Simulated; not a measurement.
# CH₄NOSi radical: a reaction over two bond lengths

The runs use an electronic-structure code; UKS PBE-D4/def2-SVP.

## (1) Reference: CH4NOSi radical by itself

Contents of input.yaml:

```yaml
crystal:
  periodic: [false, false, false]
  atoms:
    - { symbol: H, position_ang: [-0.608368, -0.956265, -0.747526] }
    - { symbol: O, position_ang: [0.312936, -0.973738, 0.133301] }
    - { symbol: Si, position_ang: [0.899482, 0.379906, 0.931746] }
    - { symbol: C, position_ang: [-1.589158, -0.486766, -1.615381] }
    - { symbol: "N", position_ang: [-2.422829, -0.114236, -2.355955] }
    - { symbol: H, position_ang: [-0.121121, 1.061384, 1.800092] }
    - { symbol: H, position_ang: [1.590554, 1.363818, 0.029235] }
    - { symbol: H, position_ang: [1.938503, -0.274104, 1.824588] }
magnetization:
  spin_polarized: true
  initial_magnetization: 1
basis:
  gaussian: { orbitals: def2-SVP }
hamiltonian:
  xc: pbe
  dispersion: d4
output:
  forces: true
relax:
  f_tol: 0.02
  max_steps: 120
  constraints: [{ distance: [0, 3] }, { distance: [0, 1] }]
  escape_saddle: false
```

Run with:

```console
dft run input.yaml --threads 1 --pin off --max-ram 2560MiB --backend cpu --events-out ev --progress --plain --runs-dir out
```

Q: Estimate wall time and peak memory on 1 thread of Arm Neoverse N1, shared host.

About 27 s, with a peak of 0.17 GiB.
